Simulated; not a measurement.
# Be3Cd2S: from a guess to a relaxed structure, part 2 of 3

The task: take a trial cell of Be3Cd2S to zero force and stress, then test the end with a random kick.

DFT PBE, scalar-relativistic, plane waves, PAW.

## 4. Full relaxation

The end of the coarse run is made exact in the group found at a tolerance of 0.06 Å and reduced to its primitive cell.

File input.yaml:

```yaml
crystal:
  lattice:
    - [4.8423665103, 0.0, 0.0]
    - [-2.4211832551, 4.1936124123, 0.0]
    - [0.0, 0.0, 4.5176113871]
  atoms:
    - { symbol: Be, position: [0.5, 0.0, 0.0] }
    - { symbol: Be, position: [0.0, 0.5, 0.0] }
    - { symbol: Be, position: [0.5, 0.5, 0.0] }
    - { symbol: Cd, position: [0.3333333333, 0.6666666667, 0.5] }
    - { symbol: Cd, position: [0.6666666667, 0.3333333333, 0.5] }
    - { symbol: S, position: [0.0, 0.0, 0.0] }
basis:
  ecutwfc: 420
kpoints:
  mp_grid: { grid: [12, 12, 8] }
hamiltonian:
  xc: pbe
scf:
  occupations: { method: gaussian, width: 0.1 }
output:
  forces: true
  stress: true
  eigenvalues: true
  write_density: true
  write_potential: true
  elf: true
  volumetric_format: npy
relax:
  adjacent_minimum: "off"
  f_tol: 0.01
  max_steps: 80
  cell: { stress_tol: 0.05 }
```

The run is started by

```
$ dft run input.yaml --threads 1 --pin off --max-ram 2560MiB --backend cpu --events-out ev --progress --plain --runs-dir out
```

Log:

```text
Warning: RAYON_NUM_THREADS=1 ignored (pool sized by the plan → 1); use --threads N
Engine: dft, aarch64-unknown-linux-gnu
Pseudopotentials: kind: paw
Pseudopotential: Be, paw, valence charge 2, recommended cutoff 420 eV (normal), Be.paw
Pseudopotential: Cd, paw, valence charge 20, recommended cutoff 420 eV (normal), Cd.paw
Pseudopotential: S, paw, valence charge 6, recommended cutoff 420 eV (normal), S.paw
Functional definition: PBE
  parameter kappa = 0.804
  parameter beta = 0.06672455060314922
  exchange = pbe_x(kappa = kappa, mu = beta*pi^2/3)
  correlation = pbe_c(beta = beta)
Crystal: 6 atoms, lattice volume = 91.739 Å³
Basis set: ecut = 420 eV, 1749 PW (Γ), exchange–correlation on 72×72×64 points (8 copies of the dense FFT grid, shifted against one another)
Bands: 32, of which v1, the nominal top of the filled ones, is band 26 counted from 1 (25 counted from 0)
Symmetry: 24 space group operations
Space group: P6/mmm (ITA 191), of the structure as read, at distance tolerance 4.5e-5 Å
k-points: 95 of 1152
Non-local potential: Be, projectors of the file, l = 0: 2, l = 1: 2, l = 2: 1
Non-local potential: Cd, projectors of the file, l = 0: 3, l = 1: 2, l = 2: 2, l = 3: 1
Non-local potential: S, projectors of the file, l = 0: 2, l = 1: 2, l = 2: 2
PAW form: soft (Blöchl's): semilocal exchange-correlation on the pseudo side does not see the compensation charge
PAW one-centre angular grid: Be, 110 points (default); XC on 64 Gauss nodes
PAW one-centre angular grid: Cd, 590 points (default); XC on 64 Gauss nodes
PAW one-centre angular grid: S, 110 points (default); XC on 64 Gauss nodes
Initial density: superposition of atomic densities (neutral atoms: chi_scale 0, normalization atom), corrected by the library's trained network
Initial wavefunctions: pseudopotential atomic-orbital guess
Functional: x = pbe(κ = 0.804, μ = 0.2195149727645171), c = pbe(β = 0.06672455060314922)
SCF iter   1: F=—  HF=-17687.762363 eV  |F-HF|=—  |Δ(HF+E_count)|=         —  Δρ=3.13e-3  dr2=1.44e-2  ethr=1.77e-3  ⟨swp⟩=6.6  Hψ=13404  notcnv=0  defer=1
preconditioner: auto → Kerker (q_TF=auto, 2.482 Å⁻¹)  [metal: Δε(μ)=0.005 eV  Ē_g=10.399 eV  σ=0.100 eV  W_gap=0.03  n_scr=20 (ndim 8)  ℏωp=23.3 eV  f_vac=0.008  D(μ)=2.41/eV (n_scr^D=20)]
SCF iter   2: F=—  HF=-17687.760292 eV  |F-HF|=—  |Δ(HF+E_count)|=   2.07e-3  Δρ=1.54e-3  dr2=4.56e-3  ethr=2.77e-5  ⟨swp⟩=2.0  Hψ=4400  notcnv=0  defer=1
SCF iter   3: F=—  HF=-17687.759821 eV  |F-HF|=—  |Δ(HF+E_count)|=   4.71e-4  Δρ=6.45e-4  dr2=1.06e-3  ethr=8.77e-6  ⟨swp⟩=2.0  Hψ=3256  notcnv=0  defer=1
SCF iter   4: F=—  HF=-17687.759759 eV  |F-HF|=—  |Δ(HF+E_count)|=   6.19e-5  Δρ=2.24e-4  dr2=1.03e-4  ethr=2.04e-6  ⟨swp⟩=2.0  Hψ=4645  notcnv=0  defer=2
SCF iter   5: F=—  HF=-17687.759781 eV  |F-HF|=—  |Δ(HF+E_count)|=   2.20e-5  Δρ=9.20e-5  dr2=1.25e-5  ethr=1.98e-7  ⟨swp⟩=2.0  Hψ=3590  notcnv=0  defer=2
SCF iter   6: F=—  HF=-17687.759825 eV  |F-HF|=—  |Δ(HF+E_count)|=   4.44e-5  Δρ=4.24e-5  dr2=1.39e-6  ethr=2.41e-8  ⟨swp⟩=2.0  Hψ=4562  notcnv=0  defer=2
SCF iter   7: F=—  HF=-17687.759826 eV  |F-HF|=—  |Δ(HF+E_count)|=   6.95e-7  Δρ=1.21e-5  dr2=1.18e-7  ethr=2.67e-9  ⟨swp⟩=2.0  Hψ=5180  notcnv=0  defer=2
SCF iter   8: F=-17687.759826 eV  HF=-17687.759826 eV  |F-HF|=6.34e-9  |Δ(HF+E_count)|=   8.37e-8  Δρ=2.02e-6  dr2=3.95e-9  ethr=1.92e-10  ⟨swp⟩=12.1  Hψ=19460  notcnv=0
SCF 1 converged in 8 iterations: F = -17687.759826 eV  dr2 = 3.95e-9
relax step   1: F+E_penalty+E_count = -17687.75982623 eV  Δ(F+E_penalty+E_count) = +0.000e0 eV  max|allowed force component| = 1.110e-16 eV/Å  Δτ_max = 0.0000 Å  P = -0.081 GPa  Ω = 91.739 Å³  (8 SCF iters, dr2 threshold 1.00e-7 eV, accepted)
Crystal: 6 atoms, lattice volume = 91.863 Å³
Basis set: ecut = 420 eV, 1743 PW (Γ), exchange–correlation on 72×72×64 points (8 copies of the dense FFT grid, shifted against one another)
Initial density: handed on by an earlier stage of this run
Initial wavefunctions: those handed on with the density
iter 1 solved again at ethr=7.46e-7 eV; its pass at ethr=3.10e-3 eV (dr2=3.88e-4 eV) is discarded
SCF iter   1: F=—  HF=-17687.762602 eV  |F-HF|=—  |Δ(HF+E_count)|=         —  Δρ=5.83e-4  dr2=3.84e-4  ethr=7.46e-7  ⟨swp⟩=2.0  Hψ=16129  notcnv=0
preconditioner: auto → LDOS  [metal: Δε(μ)=0.012 eV  Ē_g=10.432 eV  σ=0.100 eV  W_gap=0.07  n_scr=20 (ndim 8)  ℏωp=23.2 eV  f_vac=0.013  D(μ)=2.43/eV (n_scr^D=20)  β→1.0]
SCF iter   2: F=—  HF=-17687.762605 eV  |F-HF|=—  |Δ(HF+E_count)|=   3.00e-6  Δρ=5.32e-4  dr2=1.82e-4  ethr=7.38e-7  ⟨swp⟩=2.0  Hψ=5141  notcnv=0
SCF iter   3: F=—  HF=-17687.762557 eV  |F-HF|=—  |Δ(HF+E_count)|=   4.75e-5  Δρ=2.06e-4  dr2=3.73e-5  ethr=3.51e-7  ⟨swp⟩=2.0  Hψ=5443  notcnv=0
SCF iter   4: F=—  HF=-17687.762547 eV  |F-HF|=—  |Δ(HF+E_count)|=   1.03e-5  Δρ=5.55e-5  dr2=3.45e-6  ethr=7.18e-8  ⟨swp⟩=2.0  Hψ=4225  notcnv=0
SCF iter   5: F=-17687.762546 eV  HF=-17687.762546 eV  |F-HF|=8.71e-8  |Δ(HF+E_count)|=   8.02e-7  Δρ=9.96e-6  dr2=1.12e-7  ethr=1.15e-9  ⟨swp⟩=6.3  Hψ=19715  notcnv=0
SCF 2 converged in 5 iterations: F = -17687.762546 eV  dr2 = 1.12e-7
relax step   2: F+E_penalty+E_count = -17687.76254619 eV  Δ(F+E_penalty+E_count) = -2.720e-3 eV  max|allowed force component| = 5.397e-17 eV/Å  Δτ_max = 0.0000 Å  P = -0.080 GPa  Ω = 91.863 Å³  energy of the carried Pulay correction = -4.366e-5 eV  (5 SCF iters, dr2 threshold 6.00e-7 eV, accepted)
Crystal: 6 atoms, lattice volume = 91.731 Å³
iter 1 solved again at ethr=1.91e-7 eV; its pass at ethr=3.10e-3 eV (dr2=9.95e-5 eV) is discarded
SCF iter   1: F=—  HF=-17687.762948 eV  |F-HF|=—  |Δ(HF+E_count)|=         —  Δρ=2.44e-4  dr2=5.78e-5  ethr=1.91e-7  ⟨swp⟩=2.9  Hψ=14273  notcnv=0
preconditioner: auto → LDOS  [metal: Δε(μ)=0.013 eV  Ē_g=10.434 eV  σ=0.100 eV  W_gap=0.08  n_scr=20 (ndim 8)  ℏωp=23.3 eV  f_vac=0.013  D(μ)=2.41/eV (n_scr^D=20)  β→1.0]
SCF iter   2: F=—  HF=-17687.762982 eV  |F-HF|=—  |Δ(HF+E_count)|=   3.40e-5  Δρ=1.61e-4  dr2=1.68e-5  ethr=1.11e-7  ⟨swp⟩=2.0  Hψ=4750  notcnv=0
SCF iter   3: F=—  HF=-17687.762979 eV  |F-HF|=—  |Δ(HF+E_count)|=   3.35e-6  Δρ=8.86e-5  dr2=5.81e-6  ethr=3.22e-8  ⟨swp⟩=2.0  Hψ=5456  notcnv=0
SCF iter   4: F=—  HF=-17687.762977 eV  |F-HF|=—  |Δ(HF+E_count)|=   1.75e-6  Δρ=2.50e-5  dr2=5.46e-7  ethr=1.12e-8  ⟨swp⟩=2.0  Hψ=3990  notcnv=0
SCF iter   5: F=-17687.762977 eV  HF=-17687.762977 eV  |F-HF|=1.41e-8  |Δ(HF+E_count)|=   1.33e-7  Δρ=4.16e-6  dr2=1.70e-8  ethr=2.27e-10  ⟨swp⟩=8.3  Hψ=18622  notcnv=0
SCF 3 converged in 5 iterations: F = -17687.762977 eV  dr2 = 1.70e-8
relax step   3: F+E_penalty+E_count = -17687.76297678 eV  Δ(F+E_penalty+E_count) = -4.306e-4 eV  max|allowed force component| = 9.560e-17 eV/Å  Δτ_max = 0.0000 Å  P = +0.083 GPa  Ω = 91.731 Å³  energy of the carried Pulay correction = -1.167e-5 eV  (5 SCF iters, dr2 threshold 1.18e-7 eV, accepted)
Crystal: 6 atoms, lattice volume = 91.905 Å³
iter 1 solved again at ethr=1.03e-7 eV; its pass at ethr=3.10e-3 eV (dr2=5.38e-5 eV) is discarded
SCF iter   1: F=—  HF=-17687.762923 eV  |F-HF|=—  |Δ(HF+E_count)|=         —  Δρ=1.77e-4  dr2=6.68e-5  ethr=1.03e-7  ⟨swp⟩=2.0  Hψ=13868  notcnv=0
preconditioner: auto → LDOS  [metal: Δε(μ)=0.014 eV  Ē_g=10.427 eV  σ=0.100 eV  W_gap=0.08  n_scr=20 (ndim 8)  ℏωp=23.2 eV  f_vac=0.013  D(μ)=2.42/eV (n_scr^D=20)  β→1.0]
SCF iter   2: F=—  HF=-17687.762964 eV  |F-HF|=—  |Δ(HF+E_count)|=   4.12e-5  Δρ=1.64e-4  dr2=1.73e-5  ethr=1.03e-7  ⟨swp⟩=2.0  Hψ=4673  notcnv=0
SCF iter   3: F=—  HF=-17687.762947 eV  |F-HF|=—  |Δ(HF+E_count)|=   1.72e-5  Δρ=8.99e-5  dr2=6.32e-6  ethr=3.32e-8  ⟨swp⟩=2.0  Hψ=5466  notcnv=0
SCF iter   4: F=—  HF=-17687.762945 eV  |F-HF|=—  |Δ(HF+E_count)|=   1.68e-6  Δρ=3.27e-5  dr2=1.05e-6  ethr=1.21e-8  ⟨swp⟩=2.0  Hψ=3933  notcnv=0
SCF iter   5: F=—  HF=-17687.762945 eV  |F-HF|=—  |Δ(HF+E_count)|=   3.08e-7  Δρ=7.26e-6  dr2=5.41e-8  ethr=2.03e-9  ⟨swp⟩=2.1  Hψ=4591  notcnv=0
SCF iter   6: F=-17687.762945 eV  HF=-17687.762945 eV  |F-HF|=8.37e-10  |Δ(HF+E_count)|=   1.61e-8  Δρ=1.05e-6  dr2=9.54e-10  ethr=3.86e-11  ⟨swp⟩=7.0  Hψ=16480  notcnv=0
SCF 4 converged in 6 iterations: F = -17687.762945 eV  dr2 = 9.54e-10
relax step   4: F+E_penalty+E_count = -17687.76294493 eV  Δ(F+E_penalty+E_count) = +3.185e-5 eV  max|allowed force component| = 1.465e-16 eV/Å  Δτ_max = 0.0000 Å  P = -0.048 GPa  Ω = 91.905 Å³  energy of the carried Pulay correction = -6.117e-5 eV  (6 SCF iters, dr2 threshold 2.01e-8 eV, accepted)
Crystal: 6 atoms, lattice volume = 91.841 Å³
iter 1 solved again at ethr=1.44e-8 eV; its pass at ethr=3.10e-3 eV (dr2=7.47e-6 eV) is discarded
SCF iter   1: F=—  HF=-17687.762935 eV  |F-HF|=—  |Δ(HF+E_count)|=         —  Δρ=6.68e-5  dr2=9.30e-6  ethr=1.44e-8  ⟨swp⟩=2.0  Hψ=13871  notcnv=0
preconditioner: auto → LDOS  [metal: Δε(μ)=0.013 eV  Ē_g=10.425 eV  σ=0.100 eV  W_gap=0.07  n_scr=20 (ndim 8)  ℏωp=23.2 eV  f_vac=0.013  D(μ)=2.41/eV (n_scr^D=20)  β→1.0]
SCF iter   2: F=—  HF=-17687.762975 eV  |F-HF|=—  |Δ(HF+E_count)|=   3.99e-5  Δρ=6.09e-5  dr2=2.39e-6  ethr=1.44e-8  ⟨swp⟩=2.0  Hψ=4672  notcnv=0
SCF iter   3: F=—  HF=-17687.762975 eV  |F-HF|=—  |Δ(HF+E_count)|=   4.18e-7  Δρ=3.41e-5  dr2=8.99e-7  ethr=4.60e-9  ⟨swp⟩=2.0  Hψ=5466  notcnv=0
SCF iter   4: F=—  HF=-17687.762975 eV  |F-HF|=—  |Δ(HF+E_count)|=   2.39e-7  Δρ=1.28e-5  dr2=1.57e-7  ethr=1.73e-9  ⟨swp⟩=2.0  Hψ=3923  notcnv=0
SCF iter   5: F=-17687.762974 eV  HF=-17687.762974 eV  |F-HF|=7.56e-9  |Δ(HF+E_count)|=   4.61e-8  Δρ=2.93e-6  dr2=8.45e-9  ethr=1.69e-11  ⟨swp⟩=5.9  Hψ=17873  notcnv=0
SCF 5 converged in 5 iterations: F = -17687.762974 eV  dr2 = 8.45e-9
relax step   5: F+E_penalty+E_count = -17687.76297445 eV  Δ(F+E_penalty+E_count) = -2.952e-5 eV  max|allowed force component| = 1.665e-16 eV/Å  Δτ_max = 0.0000 Å  P = -0.001 GPa  Ω = 91.841 Å³  energy of the carried Pulay correction = -4.280e-5 eV  (5 SCF iters, dr2 threshold 8.79e-9 eV, accepted)
Initial wavefunctions: pseudopotential atomic-orbital guess (no wavefunctions were taken with the density)
iter 1 solved again at ethr=3.75e-7 eV; its pass at ethr=3.10e-3 eV (dr2=1.95e-4 eV) is discarded
SCF iter   1: F=—  HF=-17687.762973 eV  |F-HF|=—  |Δ(HF+E_count)|=         —  Δρ=1.84e-5  dr2=5.90e-8  ethr=3.75e-7  ⟨swp⟩=3.1  Hψ=20573  notcnv=0
eigensolver tolerance schedule: the retry pair's looser diagonalisation over-reported the residual by 3305.26 of it (diagonalisation noise at 0.67 of the residual, at the tolerance the schedule requests for it); recorded, not acted on — ethr = c·dr2/N_el stays at c = 1.0e-1
preconditioner: auto → LDOS  [metal: Δε(μ)=0.014 eV  Ē_g=10.426 eV  σ=0.100 eV  W_gap=0.08  n_scr=20 (ndim 8)  ℏωp=23.2 eV  f_vac=0.013  D(μ)=2.41/eV (n_scr^D=20)  β→1.0]
SCF iter   2: F=—  HF=-17687.763018 eV  |F-HF|=—  |Δ(HF+E_count)|=   4.52e-5  Δρ=5.48e-6  dr2=1.79e-8  ethr=1.14e-10  ⟨swp⟩=2.6  Hψ=5836  notcnv=0
SCF iter   3: F=—  HF=-17687.763018 eV  |F-HF|=—  |Δ(HF+E_count)|=   4.38e-9  Δρ=2.94e-6  dr2=5.69e-9  ethr=3.45e-11  ⟨swp⟩=2.0  Hψ=5463  notcnv=0
SCF iter   4: F=—  HF=-17687.763018 eV  |F-HF|=—  |Δ(HF+E_count)|=   1.60e-9  Δρ=7.58e-7  dr2=3.89e-10  ethr=1.09e-11  ⟨swp⟩=2.0  Hψ=3992  notcnv=0
SCF iter   5: F=-17687.763018 eV  HF=-17687.763018 eV  |F-HF|=2.18e-11  |Δ(HF+E_count)|=  1.06e-10  Δρ=1.50e-7  dr2=1.71e-11  ethr=1.00e-12  ⟨swp⟩=4.9  Hψ=14288  notcnv=0
SCF 6 converged in 5 iterations: F = -17687.763018 eV  dr2 = 1.71e-11
relax step   6: F+E_penalty+E_count = -17687.76301840 eV  Δ(F+E_penalty+E_count) = -4.395e-5 eV  max|allowed force component| = 1.557e-16 eV/Å  Δτ_max = 0.0000 Å  P = -0.001 GPa  Ω = 91.841 Å³  stress off target by 1.80e-3 GPa  SCF on the basis re-selected at this cell (its energy is not comparable with the rows above)  (5 SCF iters)
basis re-selected at this cell: Δ(F+E_penalty+E_count) = -4.395e-5 eV, ΔP = -0.000 GPa vs the last step (what re-selecting the basis moved, of the pressure what is left beyond the Pulay correction that the steps carried, after the strain that the cell walked since its last selection, with what the two solves' SCF thresholds leave and, on support functions, any second-order correction that the steps lacked; it is no measure of the basis error at this ecutwfc). This SCF's stress stands 1.80e-3 GPa from its target on what of the cell is left free (relax.cell.stress_tol is 5.00e-2 GPa) and its largest allowed force component is 1.56e-16 eV/Å (relax.f_tol is 1.00e-2 eV/Å): within both
SCF converged after 5 iterations
Free energy (F): -17687.763018 eV
Harris-Foulkes:  -17687.763018 eV  (|F-HF|=2.18e-11)
Internal energy: -17687.750948 eV  (E = F + TS)
E sigma→0 (E₀):  -17687.756983 eV
Entropy (-TS):   -0.012070 eV (-2.012 meV/atom)
Fermi energy:    10.400850 eV
--- Per-component energies (eV) ---
  E_band       = -905.549951
  E_kinetic    = 1171.910063
  E_local      = -7920.602438  (includes V_loc(G=0)·N_el)
  E_nonlocal   = 103.307080
  E_hartree    = 3706.590741
  E_xc         = -509.171500
  E_vxc        = -592.486997  (∫ρ·V_xc dr)
  E_paw        = -8939.836539  (= ΣΔE_a)
  E_vpaw       = -1080.859624  (= ΣTr[D̂ρ^β])
  E_aug_tail   = 0.000027  (compensation charges beyond the density's cutoff)
  E_ewald      = -5299.948383
  E_smearing   = -0.012070  (= −TS)
  E_closure    = 0.000000  (closes the sum)
  Σ components = -17687.763018   (vs F -17687.763018, Δ=0.00e0)
--- Forces (eV/Å), atoms counted from 1 ---
  atom   1  Be     0.00000000     0.00000000     0.00000000
  atom   2  Be     0.00000000     0.00000000     0.00000000
  atom   3  Be     0.00000000     0.00000000    -0.00000000
  atom   4  Cd     0.00000000     0.00000000     0.00000000
  atom   5  Cd    -0.00000000     0.00000000    -0.00000000
  atom   6  S      0.00000000     0.00000000     0.00000000
  max |Σ_I F_I| component: 9.25e-18 eV/Å
--- Stress (GPa, compression-positive) ---
       -0.000427      -0.000000      -0.000000
       -0.000000      -0.000427      -0.000000
       -0.000000      -0.000000      -0.001796
  P = ⅓ Tr σ = -0.0009 GPa (-0.009 kbar)
--- Band table (eV; the first three rows and the last of 95) ---
  k-point 0: bands = ["-92.7251", "-92.7163", "-53.8021", "-53.8021", "-53.7492", "-53.7448", "-53.7448", "-53.7386", "-3.4164", "0.8194", "1.0222", "1.0222", "1.1144", "1.1144", "1.4107", "1.4406", "1.4406", "1.6761", "1.6761", "3.3817", "5.0939", "5.0939", "6.0658", "7.7681", "9.7651", "9.7651", "10.6641", "10.7238", "15.3550", "15.3550", "16.3025", "16.5840"]
  k-point 1: bands = ["-92.7251", "-92.7163", "-53.8021", "-53.8021", "-53.7492", "-53.7448", "-53.7448", "-53.7386", "-3.3928", "0.8355", "1.0181", "1.0181", "1.1141", "1.1141", "1.4456", "1.4456", "1.4496", "1.6644", "1.6644", "3.3091", "5.1159", "5.1159", "5.9609", "7.7194", "9.8775", "9.8775", "9.9898", "11.7162", "14.6130", "14.6130", "15.1536", "16.0268"]
  k-point 2: bands = ["-92.7251", "-92.7163", "-53.8021", "-53.8021", "-53.7492", "-53.7448", "-53.7448", "-53.7386", "-3.3344", "0.8740", "1.0083", "1.0083", "1.1133", "1.1133", "1.4597", "1.4597", "1.5470", "1.6345", "1.6345", "3.1298", "5.1695", "5.1695", "5.7545", "7.5933", "9.4734", "10.2072", "10.2072", "13.1369", "13.5169", "13.5169", "14.0502", "15.2593"]
  k-point 94: bands = ["-92.7207", "-92.7207", "-53.8072", "-53.7735", "-53.7735", "-53.7439", "-53.7439", "-53.7397", "-3.1059", "0.5905", "0.9930", "0.9930", "1.0059", "1.1384", "1.1384", "1.6114", "1.6114", "1.7669", "2.2077", "3.8113", "3.8113", "5.8144", "5.8144", "6.2172", "8.4624", "8.4624", "11.6141", "12.0849", "15.3583", "15.3583", "16.7477", "16.7477"]
--- Relaxed structure (5 steps of the walk, 5 accepted, 1 SCFs on fresh bases) ---
  F+E_penalty+E_count = -17687.76301840 eV   max|allowed force component| = 1.557e-16 eV/Å   (the final SCF, on the basis selected at the relaxed cell)
  cell:  # Å, volume = 91.8407 Å³
    - [4.820088572099961, -2.8734810401717206e-11, 9.374127539877941e-33]
    - [-2.4100442860250957, 4.174319151943995, 1.282224897672077e-33]
    - [7.459352847847471e-33, 6.430476592971957e-33, 4.564511704809138]
  atoms:
    - { symbol: Be, position: [0.5, -1.5818454461107508e-66, 0.0] }
    - { symbol: Be, position: [-3.255482864150341e-67, 0.5, -1.7105694144590052e-49] }
    - { symbol: Be, position: [0.5, 0.5, -1.7105694144590052e-49] }
    - { symbol: Cd, position: [0.3333333333333333, 0.6666666666666667, 0.5] }
    - { symbol: Cd, position: [0.6666666666666667, 0.3333333333333333, 0.5] }
    - { symbol: S, position: [3.430179332420905e-34, 3.8271100509659766e-36, 1.3177747429038154e-82] }
```

It took 91 s on 1 thread of Arm Neoverse V2, shared host; peak memory 0.51 GiB.

The steps of the relaxation:

| step | E - E(step 1) (eV/cell) | largest force component (eV/Å) | pressure (GPa) | volume (Å³) |
| --- | --- | --- | --- | --- |
| 1 | 0.0000 | 0.0000 | -0.08 | 91.74 |
| 2 | -0.0027 | 0.0000 | -0.08 | 91.86 |
| 3 | -0.0032 | 0.0000 | 0.08 | 91.73 |
| 4 | -0.0031 | 0.0000 | -0.05 | 91.91 |
| 5 | -0.0031 | 0.0000 | 0.00 | 91.84 |
| 6 | -0.0032 | 0.0000 | 0.00 | 91.84 |

Step 1 is the start. Step 6 repeats the geometry before it on a plane-wave basis chosen anew for that cell, so its energy need not be comparable with the rows above.

|  | before | after | change |
| --- | --- | --- | --- |
| a (Å) | 4.842 | 4.820 | -0.5 % |
| b (Å) | 4.842 | 4.820 | -0.5 % |
| c (Å) | 4.518 | 4.565 | +1.0 % |
| volume (Å³/atom) | 15.29 | 15.31 | +0.1 % |
| shortest distance (Å) | 2.421 | 2.410 | -0.5 % |
| space group (0.01 Å) | P6/mmm | P6/mmm | same |

Forces and stress were held to the start's 24 operations: a distortion of lower symmetry was not tested.

Density in a lattice plane of the grid's cell (edges 4.82 and 4.82 Å, at 0.000 of the third edge), which holds Be and S.

Values in e/Å³, 12 rows by 12 columns:
```
 0.90  1.01  0.48  0.24  0.19  0.16  0.16  0.19  0.24  0.48  1.01  0.91
 0.87  0.48  0.25  0.20  0.22  0.24  0.22  0.20  0.25  0.48  0.86  1.01
 0.36  0.24  0.20  0.21  0.23  0.23  0.21  0.20  0.24  0.35  0.48  0.48
 0.21  0.19  0.22  0.23  0.23  0.23  0.22  0.19  0.21  0.24  0.25  0.24
 0.13  0.16  0.24  0.23  0.23  0.23  0.16  0.14  0.19  0.20  0.20  0.19
 0.05  0.16  0.22  0.21  0.22  0.16  0.06  0.16  0.22  0.21  0.22  0.16
 0.13  0.19  0.20  0.20  0.19  0.14  0.16  0.23  0.23  0.23  0.24  0.16
 0.21  0.24  0.25  0.24  0.21  0.19  0.22  0.23  0.23  0.23  0.22  0.19
 0.36  0.48  0.48  0.35  0.24  0.20  0.21  0.23  0.23  0.21  0.20  0.24
 0.87  1.01  0.86  0.48  0.25  0.20  0.22  0.24  0.22  0.20  0.25  0.48
 0.90  0.91  1.01  0.48  0.24  0.19  0.16  0.16  0.19  0.24  0.48  1.01
-0.01  0.90  0.87  0.36  0.21  0.13  0.05  0.13  0.21  0.36  0.87  0.90
```
Columns run along the first of these edges and rows up along the second, over one cell in 12 and 12 even steps from the bottom left corner. Atoms in the plane (fractional): Be at (0.50, 0.00), Be at (1.00, 0.50), Be at (0.50, 0.50), S at (0.00, 0.00).

ELF in the same plane.

Ten even steps from ' ' (0.00) to '@' (0.82):
```
..==%%@@@@%%**++--..        ..--++**%%@@@@##--  
**%%@@@@%%**++==--........::--==++##%%@@@@%%**++
@@@@@@%%**++==++++========++====++##%%@@@@@@@@@@
@@%%##++==++++**##########**++==++##%%@@@@@@@@@@
##**++==++**##%%%%%%%%%%##**++==++**##%%%%%%%%%%
++======++##%%@@@@@@%%%%**++====++++************
--::::--**##%%@@@@@@%%##==::::::--==++++++++++==
      ::++%%%%@@@@%%**--..    ..::==========--..
      ::++##%%%%##**--        ..--++++++++--..  
      ::++######++--          --++######++::    
    ..--++++++++--..        --**##%%%%##++::    
  ..--==========::..    ..--**%%@@@@%%%%++::    
--==++++++++++==--::::::==##%%@@@@@@%%##**--::::
++************++++====++**%%%%@@@@@@%%##++======
##%%%%%%%%%%##**++==++**##%%%%%%%%%%##**++==++**
@@@@@@@@@@@@%%##++==++**##########**++++==++##%%
@@@@@@@@@@@@%%##++====++========++++==++**%%@@@@
**++**%%@@@@%%##++==--::........--==++**%%@@@@%%
..  --##@@@@%%**++--..        ..--++**%%@@@@%%==
    ==%%@@@@##**==..          ..==**##@@@@%%==  
```
Columns run along the first of these edges and rows up along the second, over one cell in 24 and 20 even steps from the bottom left corner. Atoms in the plane (fractional): Be at (0.50, 0.00), Be at (1.00, 0.50), Be at (0.50, 0.50), S at (0.00, 0.00).

Both are smooth fields of the valence electrons: close to the nuclei they are not physical.

The highest ELF values outside the cores: 0.89 beside S, off the lines to its neighbours, 0.8 Å from S; 0.82 in the shell around S, 0.8 Å from S; 0.77 between the atoms, 1.3 Å from Be.

[end of part 2 of 3]
